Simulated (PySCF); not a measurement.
**C7H8OSi (SMILES C1=C[C@H]2C=C[Si@H](C=C2)O1): levels of theory compared**

Wanted: a comparison of 6 runs (HF/3-21G, HF/6-31G, HF/def2-SVP, HF/6-311+G**, B3LYP/6-31G*, PBE0/def2-SVPD) of C7H8OSi. Input form: a Python script.

The calculation is run with PySCF 2.14.0.

### 1 The molecule

C7H8OSi: 17 atoms, total charge 0, spin state singlet. SMILES: `C1=C[C@H]2C=C[Si@H](C=C2)O1`. Geometry: relaxed at GFN2-xTB.

Some bond lengths: C1–C2 1.327 Å, C2–C3 1.520 Å, C3–C4 1.510 Å, C4–C5 1.328 Å, C5–Si6 1.881 Å, Si6–C7 1.881 Å, C3–C8 1.510 Å, C7–C8 1.328 Å, C1–O9 1.347 Å, Si6–O9 1.655 Å, C1–H10 1.085 Å, C2–H11 1.079 Å, C3–H12 1.093 Å, C4–H13 1.084 Å, C5–H14 1.080 Å, Si6–H15 1.447 Å. Some angles: C1–C2–C3 126.8°, C2–C1–O9 127.9°, C2–C3–C4 108.9°, C2–C3–C8 108.9°, C4–C3–C8 113.4°, C3–C4–C5 122.1°, C4–C5–Si6 113.5°, C5–Si6–C7 99.1°, C5–Si6–O9 105.1°, C7–Si6–O9 105.1°.

### 2 Energy and gradient at HF/3-21G (run 1)

Contents of input.py:

```python
from pyscf import gto

molecule = gto.Mole()
molecule.atom = '''
C   -0.712480  -1.787710   0.000000
C   -1.463190  -0.692980   0.000000
C   -0.974110   0.746540   0.000000
C   -0.182880   0.993460   1.262520
C    1.043590   0.513140   1.431360
Si   1.636060  -0.553320   0.000000
C    1.043590   0.513140  -1.431360
C   -0.182880   0.993460  -1.262520
O    0.632490  -1.869280   0.000000
H   -1.174010  -2.769640   0.000000
H   -2.533590  -0.830010   0.000000
H   -1.852770   1.397450   0.000000
H   -0.688340   1.569390   2.028920
H    1.581610   0.700160   2.348370
H    2.933610  -1.193370   0.000000
H    1.581610   0.700160  -2.348370
H   -0.688340   1.569390  -2.028920
'''
molecule.max_memory = 9920
molecule.basis = '3-21g'
molecule.verbose = 3
molecule.build()

mf = molecule.RHF()
mf.conv_tol = 1e-10
mf.kernel()
if not mf.converged:
    mf = mf.newton().run(mf.mo_coeff, mf.mo_occ)

etot = mf.e_tot
print(f'total energy: {etot:.8f} hartree')
grad = mf.nuc_grad_method().kernel()
mf.analyze()
```

Run with:

```sh
$ OMP_NUM_THREADS=8 python input.py
```

Standard output:

```text
converged SCF energy = -630.066686479387
[... 25 lines left out ...]
MO #16  energy= -1.02919919317346  occ= 2
[... 16 lines left out ...]
MO #33  energy= -0.427291839131632 occ= 2
[... 16 lines left out ...]
MO #50  energy= 0.38918621686537   occ= 0
[... 16 lines left out ...]
MO #67  energy= 1.00984481599779   occ= 0
[... 16 lines left out ...]
MO #84  energy= 1.39846935157409   occ= 0
[... 16 lines left out ...]
MO #101 energy= 3.57031848946455   occ= 0
[... 18 lines left out ...]
Dipole moment(X, Y, Z, Debye): -0.80972,  1.58938,  0.00000
```

Run time: 3.3 s. Hardware: 8 threads of Intel Xeon Platinum 8488C (Sapphire Rapids), shared host; peak memory 0.22 GiB.

### 3 Energy and forces at HF/6-31G (run 2)

Contents of calc.py:

```python
from pyscf import gto

molecule = gto.Mole()
molecule.atom = '''
C     -0.712480    -1.787710     0.000000
C     -1.463190    -0.692980     0.000000
C     -0.974110     0.746540     0.000000
C     -0.182880     0.993460     1.262520
C      1.043590     0.513140     1.431360
Si     1.636060    -0.553320     0.000000
C      1.043590     0.513140    -1.431360
C     -0.182880     0.993460    -1.262520
O      0.632490    -1.869280     0.000000
H     -1.174010    -2.769640     0.000000
H     -2.533590    -0.830010     0.000000
H     -1.852770     1.397450     0.000000
H     -0.688340     1.569390     2.028920
H      1.581610     0.700160     2.348370
H      2.933610    -1.193370     0.000000
H      1.581610     0.700160    -2.348370
H     -0.688340     1.569390    -2.028920
'''
molecule.max_memory = 9920
molecule.verbose = 4
molecule.charge = 0
molecule.basis = '6-31g'
molecule.build()

mf = molecule.RHF()
mf.conv_tol = 1e-10
mf.kernel()
if not mf.converged:
    mf = mf.newton().run(mf.mo_coeff, mf.mo_occ)

e_final = mf.e_tot
print('Final energy', e_final)
grad = mf.nuc_grad_method().kernel()
mf.analyze()
```

Run with:

```sh
$ OMP_NUM_THREADS=8 python calc.py
```

Standard output:

```text
PySCF version 2.14.0

[... 102 lines left out ...]
MO #6   energy= -11.2509396834803  occ= 2
[... 18 lines left out ...]
MO #25  energy= -0.618592488162218 occ= 2
[... 18 lines left out ...]
MO #44  energy= 0.272311686123803  occ= 0
[... 18 lines left out ...]
MO #63  energy= 0.741843415321368  occ= 0
[... 18 lines left out ...]
MO #82  energy= 1.17648370714531   occ= 0
[... 18 lines left out ...]
MO #101 energy= 2.13337861241652   occ= 0
[... 121 lines left out ...]
Dipole moment(X, Y, Z, Debye): -0.85867,  1.96001, -0.00000
```

Run time: 8.7 s. Hardware: 8 threads of Intel Xeon Platinum 8488C (Sapphire Rapids), shared host; peak memory 0.22 GiB.

Runs 3 to 4 aren't shown in full; the table further down has their settings and results.

### 4 Energy and forces at B3LYP/6-31G(d) (Cartesian functions) (run 5)

Contents of job.py:

```python
import pyscf.grad
from pyscf import gto, dft

mol = gto.Mole()
mol.atom = '''
C     -1.346392    -3.378282     0.000000
C     -2.765028    -1.309542     0.000000
C     -1.840801     1.410756     0.000000
C     -0.345593     1.877367     2.385817
C      1.972099     0.969694     2.704878
Si     3.091705    -1.045623     0.000000
C      1.972099     0.969694    -2.704878
C     -0.345593     1.877367    -2.385817
O      1.195233    -3.532427     0.000000
H     -2.218557    -5.233861     0.000000
H     -4.787791    -1.568492     0.000000
H     -3.501228     2.640798     0.000000
H     -1.300774     2.965717     3.834103
H      2.988810     1.323111     4.437776
H      5.543719    -2.255142     0.000000
H      2.988810     1.323111    -4.437776
H     -1.300774     2.965717    -3.834103
'''
mol.max_memory = 9920
mol.spin = 0
mol.basis = '6-31g*'
mol.cart = True
mol.verbose = 4
mol.unit = 'bohr'
mol.build()

ks = dft.RKS(mol, xc='b3lyp')
ks.grids.level = 5
ks.conv_tol = 1e-10
ks.kernel()
if not ks.converged:
    ks = ks.newton().run(ks.mo_coeff, ks.mo_occ)

e_tot = ks.e_tot
print(f'total energy: {e_tot:.8f} hartree')
grad = ks.Gradients().kernel()
dip = ks.dip_moment()
pop, q = ks.mulliken_pop()
```

Run with:

```sh
$ OMP_NUM_THREADS=8 python job.py
```

Standard output:

```text
PySCF version 2.14.0

[... 92 lines left out ...]
converged SCF energy = -636.236809906797
total energy: -636.23680991 hartree
[... 12 lines left out ...]
Dipole moment(X, Y, Z, Debye): -0.69307,  1.18692, -0.00000
[... 173 lines left out ...]
charge of   16H =      0.13604
```

Wall time 26 s (8 threads of Intel Xeon Platinum 8488C (Sapphire Rapids), shared host); peak memory 2 GiB.

### 5 Energy and gradient at PBE0/def2-SVPD (run 6)

Contents of calc.py:

```python
from pyscf import gto, dft

mol = gto.M(
    atom='''
C     -1.346392    -3.378282     0.000000
C     -2.765028    -1.309542     0.000000
C     -1.840801     1.410756     0.000000
C     -0.345593     1.877367     2.385817
C      1.972099     0.969694     2.704878
Si     3.091705    -1.045623     0.000000
C      1.972099     0.969694    -2.704878
C     -0.345593     1.877367    -2.385817
O      1.195233    -3.532427     0.000000
H     -2.218557    -5.233861     0.000000
H     -4.787791    -1.568492     0.000000
H     -3.501228     2.640798     0.000000
H     -1.300774     2.965717     3.834103
H      2.988810     1.323111     4.437776
H      5.543719    -2.255142     0.000000
H      2.988810     1.323111    -4.437776
H     -1.300774     2.965717    -3.834103
''',
    max_memory=9920,
    unit='bohr',
    verbose=4,
    charge=0,
    basis='def2-svpd',
)

mf = dft.RKS(mol)
mf.xc = 'pbe0'
mf.grids.level = 5
mf.conv_tol = 1e-10
mf.kernel()
if not mf.converged:
    mf = mf.newton().run(mf.mo_coeff, mf.mo_occ)

etot = mf.e_tot
print('E = %.10f Eh' % etot)
grad = mf.nuc_grad_method().kernel()
mf.analyze()
```

Run with:

```sh
$ OMP_NUM_THREADS=8 python calc.py
```

Standard output:

```text
PySCF version 2.14.0

[... 141 lines left out ...]
MO #31  energy= -0.360101312131099 occ= 2
[... 43 lines left out ...]
MO #75  energy= 0.309935427359771  occ= 0
[... 43 lines left out ...]
MO #119 energy= 0.596943272239657  occ= 0
[... 43 lines left out ...]
MO #163 energy= 1.13040539857486   occ= 0
[... 43 lines left out ...]
MO #207 energy= 2.0238180865755    occ= 0
[... 43 lines left out ...]
MO #251 energy= 3.67153105465636   occ= 0
[... 271 lines left out ...]
Dipole moment(X, Y, Z, Debye): -0.58595,  1.17132,  0.00000
```

Wall time 56 s (8 threads of Intel Xeon Platinum 8488C (Sapphire Rapids), shared host); peak memory 5.9 GiB.

### 6 Overview of the runs

| run | level | Cartesian functions | integration grid | energy (Eh) | dipole moment (D) | HOMO energy (eV) | LUMO energy (eV) | wall time |
| --- | --- | --- | --- | --- | --- | --- | --- | --- |
| 1 | HF/3-21G | no | – | -630.066686 | 1.78 | -8.55 | 3.19 | 3.3 s |
| 2 | HF/6-31G | no | – | -633.290661 | 2.14 | -8.60 | 2.92 | 8.7 s |
| 3 | HF/def2-SVP | no | – | -633.150516 | 1.39 | -8.75 | 2.96 | 10 s |
| 4 | HF/6-311+G** | no | – | -633.588906 | 1.46 | -8.74 | 1.56 | 28 s |
| 5 | B3LYP/6-31G* (Cartesian functions) | yes | 5 | -636.236810 | 1.37 | -5.78 | -0.73 | 26 s |
| 6 | PBE0/def2-SVPD | no | 5 | -635.392813 | 1.31 | -6.36 | -1.00 | 56 s |

### 7 Outcome

| quantity | value |
| --- | --- |
| run 6: total energy | -635.39281 Eh |
| run 6: dipole moment | 1.31 D |
| run 6: HOMO energy | -6.36 eV |
| run 6: LUMO energy | -1.00 eV |
| run 6: HOMO–LUMO gap | 5.36 eV |
| run 6: largest force on an atom | 1.850 eV/Å |

The dipole moment (its size) runs from 1.31 D (PBE0/def2-SVPD) to 2.14 D (HF/6-31G). The two ends differ in method and basis. The HOMO–LUMO gap runs from 5.05 eV (B3LYP/6-31G*) to 11.74 eV (HF/3-21G). Totals of different functionals can't be ranked against each other. All runs together took 2.2 min, the longest 56 s.
